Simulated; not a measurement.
# C100 slab, KC100 slab: single point and relaxing the atoms, part 3 of 3

Aim: for C100 slab, KC100 slab, 8 runs in a chain (single point and relaxing the atoms).

DFT PBE+D3(BJ), scalar-relativistic, plane waves, PAW, and further levels as typed in the inputs.

### 7 Single point: PBE

It takes the final geometry of step 6.

input.yaml reads:

```yaml
crystal:
  lattice:
    - [12.3, 0.0, 0.0]
    - [-6.15, 10.6521124665, 0.0]
    - [0.0, 0.0, 23.35]
  atoms:
    - { symbol: C, position: [-0.0001848982, -0.0002547637, 0.5735101272] }
    - { symbol: C, position: [0.0663939782, 0.1331445411, 0.572425591] }
    - { symbol: C, position: [0.0, 0.0, 0.4282655246] }
    - { symbol: C, position: [0.1333333333, 0.0666666667, 0.4282655246] }
    - { symbol: C, position: [-0.0003024002, 0.1999765332, 0.573056289] }
    - { symbol: C, position: [0.0664346553, 0.3334426682, 0.5730946372] }
    - { symbol: C, position: [0.0, 0.2, 0.4282655246] }
    - { symbol: C, position: [0.1333333333, 0.2666666667, 0.4282655246] }
    - { symbol: C, position: [-0.0001122254, 0.4001709847, 0.5740100882] }
    - { symbol: C, position: [0.0666582682, 0.5334668761, 0.5742917079] }
    - { symbol: C, position: [0.0, 0.4, 0.4282655246] }
    - { symbol: C, position: [0.1333333333, 0.4666666667, 0.4282655246] }
    - { symbol: C, position: [-1.04844e-05, 0.600070297, 0.5745748731] }
    - { symbol: C, position: [0.0666881051, 0.7333500052, 0.5745489682] }
    - { symbol: C, position: [0.0, 0.6, 0.4282655246] }
    - { symbol: C, position: [0.1333333333, 0.6666666667, 0.4282655246] }
    - { symbol: C, position: [-4.34239e-05, 0.7999131523, 0.5743757701] }
    - { symbol: C, position: [0.0665938045, 0.9331876089, 0.5737699856] }
    - { symbol: C, position: [0.0, 0.8, 0.4282655246] }
    - { symbol: C, position: [0.1333333333, 0.8666666667, 0.4282655246] }
    - { symbol: C, position: [0.1999301345, -0.0002547637, 0.5735101272] }
    - { symbol: C, position: [0.2667505628, 0.1331445411, 0.572425591] }
    - { symbol: C, position: [0.2, 0.0, 0.4282655246] }
    - { symbol: C, position: [0.3333333333, 0.0666666667, 0.4282655246] }
    - { symbol: C, position: [0.1999246376, 0.1998492752, 0.5708385242] }
    - { symbol: C, position: [0.2667807622, 0.3335615243, 0.5708813339] }
    - { symbol: C, position: [0.2, 0.2, 0.4282655246] }
    - { symbol: C, position: [0.3333333333, 0.2666666667, 0.4282655246] }
    - { symbol: C, position: [0.1999508547, 0.4002781125, 0.5723849168] }
    - { symbol: C, position: [0.2667692192, 0.5336593413, 0.5735143952] }
    - { symbol: C, position: [0.2, 0.4, 0.4282655246] }
    - { symbol: C, position: [0.3333333333, 0.4666666667, 0.4282655246] }
    - { symbol: C, position: [0.1999752931, 0.6001500886, 0.5741772922] }
    - { symbol: C, position: [0.2667172098, 0.7334351287, 0.5744881113] }
    - { symbol: C, position: [0.2, 0.6, 0.4282655246] }
    - { symbol: C, position: [0.3333333333, 0.6666666667, 0.4282655246] }
    - { symbol: C, position: [0.1999814737, 0.7999740217, 0.5744838257] }
    - { symbol: C, position: [0.2667234155, 0.9332642997, 0.5741945717] }
    - { symbol: C, position: [0.2, 0.8, 0.4282655246] }
    - { symbol: C, position: [0.3333333333, 0.8666666667, 0.4282655246] }
    - { symbol: C, position: [0.4000452076, -5.35668e-05, 0.574213751] }
    - { symbol: C, position: [0.4668157704, 0.1332514762, 0.5739976916] }
    - { symbol: C, position: [0.4, 0.0, 0.4282655246] }
    - { symbol: C, position: [0.5333333333, 0.0666666667, 0.4282655246] }
    - { symbol: C, position: [0.4002789334, 0.1999765332, 0.573056289] }
    - { symbol: C, position: [0.4670080129, 0.3334426682, 0.5730946372] }
    - { symbol: C, position: [0.4, 0.2, 0.4282655246] }
    - { symbol: C, position: [0.5333333333, 0.2666666667, 0.4282655246] }
    - { symbol: C, position: [0.4003272578, 0.4002781125, 0.5723849168] }
    - { symbol: C, position: [0.4668901221, 0.5336593413, 0.5735143952] }
    - { symbol: C, position: [0.4, 0.4, 0.4282655246] }
    - { symbol: C, position: [0.5333333333, 0.4666666667, 0.4282655246] }
    - { symbol: C, position: [0.4001132298, 0.6002264597, 0.5736946619] }
    - { symbol: C, position: [0.4667464936, 0.7334929873, 0.5743222908] }
    - { symbol: C, position: [0.4, 0.6, 0.4282655246] }
    - { symbol: C, position: [0.5333333333, 0.6666666667, 0.4282655246] }
    - { symbol: C, position: [0.4000138664, 0.8000617409, 0.5744531676] }
    - { symbol: C, position: [0.4667130882, 0.9333443964, 0.5745097932] }
    - { symbol: C, position: [0.4, 0.8, 0.4282655246] }
    - { symbol: C, position: [0.5333333333, 0.8666666667, 0.4282655246] }
    - { symbol: C, position: [0.6000133124, 2.66249e-05, 0.574502151] }
    - { symbol: C, position: [0.666666664, 0.1333333281, 0.574506236] }
    - { symbol: C, position: [0.6, 0.0, 0.4282655246] }
    - { symbol: C, position: [0.7333333333, 0.0666666667, 0.4282655246] }
    - { symbol: C, position: [0.6001325002, 0.2000598393, 0.5743290134] }
    - { symbol: C, position: [0.6667825539, 0.333362176, 0.5743803411] }
    - { symbol: C, position: [0.6, 0.2, 0.4282655246] }
    - { symbol: C, position: [0.7333333333, 0.2666666667, 0.4282655246] }
    - { symbol: C, position: [0.60028321, 0.4001709847, 0.5740100882] }
    - { symbol: C, position: [0.6668086079, 0.5334668761, 0.5742917079] }
    - { symbol: C, position: [0.6, 0.4, 0.4282655246] }
    - { symbol: C, position: [0.7333333333, 0.4666666667, 0.4282655246] }
    - { symbol: C, position: [0.6001747955, 0.6001500886, 0.5741772922] }
    - { symbol: C, position: [0.6667179189, 0.7334351287, 0.5744881113] }
    - { symbol: C, position: [0.6, 0.6, 0.4282655246] }
    - { symbol: C, position: [0.7333333333, 0.6666666667, 0.4282655246] }
    - { symbol: C, position: [0.6000478745, 0.8000617409, 0.5744531676] }
    - { symbol: C, position: [0.6666313082, 0.9333443964, 0.5745097932] }
    - { symbol: C, position: [0.6, 0.8, 0.4282655246] }
    - { symbol: C, position: [0.7333333333, 0.8666666667, 0.4282655246] }
    - { symbol: C, position: [0.7999012257, -5.35668e-05, 0.574213751] }
    - { symbol: C, position: [0.8664357059, 0.1332514762, 0.5739976916] }
    - { symbol: C, position: [0.8, 0.0, 0.4282655246] }
    - { symbol: C, position: [0.9333333333, 0.0666666667, 0.4282655246] }
    - { symbol: C, position: [0.7999273391, 0.2000598393, 0.5743290134] }
    - { symbol: C, position: [0.8665796221, 0.333362176, 0.5743803411] }
    - { symbol: C, position: [0.8, 0.2, 0.4282655246] }
    - { symbol: C, position: [0.9333333333, 0.2666666667, 0.4282655246] }
    - { symbol: C, position: [0.800044262, 0.4000885241, 0.5745429694] }
    - { symbol: C, position: [0.8666948798, 0.5333897596, 0.574619811] }
    - { symbol: C, position: [0.8, 0.4, 0.4282655246] }
    - { symbol: C, position: [0.9333333333, 0.4666666667, 0.4282655246] }
    - { symbol: C, position: [0.8000807814, 0.600070297, 0.5745748731] }
    - { symbol: C, position: [0.8666619001, 0.7333500052, 0.5745489682] }
    - { symbol: C, position: [0.8, 0.6, 0.4282655246] }
    - { symbol: C, position: [0.9333333333, 0.6666666667, 0.4282655246] }
    - { symbol: C, position: [0.799992548, 0.7999740217, 0.5744838257] }
    - { symbol: C, position: [0.8665408841, 0.9332642997, 0.5741945717] }
    - { symbol: C, position: [0.8, 0.8, 0.4282655246] }
    - { symbol: C, position: [0.9333333333, 0.8666666667, 0.4282655246] }
    - { symbol: K, position: [0.2333333333, 0.2666666667, 0.6893613128] }
scf:
  occupations: { method: gaussian, width: 0.05 }
output:
  forces: true
hamiltonian:
  xc: pbe
kpoints:
  mp_grid: { grid: [3, 3, 1] }
efield:
  axis: 3
  dipole_correction: true
```

Launch:

```console
$ dft run input.yaml --threads 8 --pin off --max-ram 14336MiB --backend cpu --events-out ev --progress --plain --runs-dir out
```

The log of the run, shortened:

```text
[...]
SCF converged after 14 iterations
Free energy (F): -26631.521094 eV
[...]
E sigma→0 (E₀):  -26631.516527 eV
Entropy (-TS):   -0.009134 eV (-0.090 meV/atom)
Fermi energy:    0.336723 eV
Dipole field:    D = 0.104980 V/Å  (p = 1.774888 e·Å, saw-weighted, corrected)
Work function:   Φ+ = 1.6423 eV   Φ− = 4.0936 eV
[...]
--- Forces (eV/Å), atoms counted from 1 ---
  atom   1  C     -0.00691260    -0.00116587     0.04993476
  atom   2  C     -0.01598345    -0.00190562     0.05621598
  atom   3  C     -0.00156424    -0.00238940    -0.04949551
  atom   4  C     -0.00000000    -0.00291585    -0.04933036
  atom   5  C      0.00935840    -0.00356238     0.07349188
  atom   6  C      0.00847851     0.00383211     0.07364232
  atom   7  C     -0.00288107    -0.00101250    -0.04980571
  atom   8  C     -0.00151822     0.00022796    -0.05120059
[...]
```

It took 3 min on 8 threads of Intel Xeon at 2.50GHz (Skylake/Cascade Lake), shared host; peak memory 9.1 GiB.

### 8 Single point: LDA

It takes the final geometry of step 6.

Edit input.yaml of step 7 so:

```diff
@@ -112,3 +112,3 @@
 hamiltonian:
-  xc: pbe
+  xc: lda
 kpoints:
```

Launch:

```console
$ dft run input.yaml --threads 8 --pin off --max-ram 14336MiB --backend cpu --events-out ev --progress --plain --runs-dir out
```

The log of the run, shortened:

```text
[...]
SCF converged after 11 iterations
Free energy (F): -25793.442552 eV
[...]
E sigma→0 (E₀):  -25793.438332 eV
Entropy (-TS):   -0.008439 eV (-0.084 meV/atom)
Fermi energy:    0.208287 eV
Dipole field:    D = 0.120873 V/Å  (p = 2.043602 e·Å, saw-weighted, corrected)
Work function:   Φ+ = 1.5411 eV   Φ− = 4.3635 eV
[...]
--- Forces (eV/Å), atoms counted from 1 ---
  atom   1  C     -0.00904341    -0.00555635    -0.00616665
  atom   2  C     -0.01473775    -0.00291635     0.03532520
  atom   3  C     -0.00172152    -0.00247334     0.01006937
  atom   4  C      0.00000000    -0.00289676     0.01054423
  atom   5  C     -0.00228799    -0.01431042     0.02966720
  atom   6  C     -0.00173370     0.01436183     0.03212520
  atom   7  C     -0.00304968    -0.00116089     0.01069324
  atom   8  C     -0.00133426     0.00038445     0.00988758
[...]
```

It took 2.8 min on 8 threads of Intel Xeon at 2.50GHz (Skylake/Cascade Lake), shared host; peak memory 8.7 GiB.

### 9 Summary of results

What follows sums up all 3 parts.

```
step      system       level  energy above the lowest (eV)  gap on the mesh (eV)     time
   2   C100 slab  PBE+D3(BJ)                           n/a                   n/a     75 s
   3  KC100 slab  PBE+D3(BJ)                         0.000                   n/a   10 min
   4  KC100 slab         PBE                         0.000                   n/a  2.2 min
   5  KC100 slab         LDA                         0.000                   n/a     91 s
   6  KC100 slab  PBE+D3(BJ)                         0.088                   n/a   11 min
   7  KC100 slab         PBE                         0.071                   n/a    3 min
   8  KC100 slab         LDA                         0.146                   n/a  2.8 min
```

Energies compare only among runs of one formula, size, charge, level and basis; each such set counts from its lowest member.

In words: The rows set the runs side by side; convergence of the settings was not tested in this session.
